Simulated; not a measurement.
# CsGeI3: the cost of one run

Program: an electronic-structure code. Level of theory: DFT PBEsol, scalar-relativistic, plane waves, PAW. These are calculated values, not measurements.

## Step 1: The system as given

It takes space group R3m (No. 160, trigonal). The conventional cell has a = 8.358 Å, b = 8.358 Å, c = 10.610 Å, α = 90.00°, β = 90.00°, γ = 120.00°. Cs (site symmetry 3m) has 12 I at 4.18 to 4.31 Å as nearest neighbours. Ge (site symmetry 3m) has 3 I at 2.75 Å as nearest neighbours. Around I (site symmetry m) lie 1 Ge at 2.75 Å.

Coordinates:

```
Cs Ge I
1.0
     4.17910    2.41280    3.53660
    -4.17910    2.41280    3.53660
     0.00000   -4.82561    3.53660
Cs Ge I
1 1 3
Direct
  0.01000 0.01000 0.01000
  0.53943 0.53943 0.53943
  0.50693 0.99874 0.50693
  0.50693 0.50693 0.99874
  0.99874 0.50693 0.50693
```

The structure comes from the Crystallography Open Database.

## Step 2: Quick check of gap, pressure and forces

File input.yaml:

```yaml
crystal:
  lattice:
    - [4.1790992358, 2.4128040687, 3.5366]
    - [-4.1790992358, 2.4128040687, 3.5366]
    - [0.0, -4.8256081375, 3.5366]
  atoms:
    - { symbol: Cs, position: [0.01, 0.01, 0.01] }
    - { symbol: Ge, position: [0.53943, 0.53943, 0.53943] }
    - { symbol: I, position: [0.50693, 0.99874, 0.50693] }
    - { symbol: I, position: [0.50693, 0.50693, 0.99874] }
    - { symbol: I, position: [0.99874, 0.50693, 0.50693] }
basis:
  ecutwfc: 420
kpoints:
  mp_grid: { grid: [3, 3, 3] }
hamiltonian:
  xc: pbesol
scf:
  occupations: { method: gaussian, width: 0.1 }
output:
  forces: true
  stress: true
  eigenvalues: true
```

Q: Estimate wall time and peak memory on 1 thread of an Arm CPU, shared host.

About 6.1 s, with a peak of 0.4 GiB.
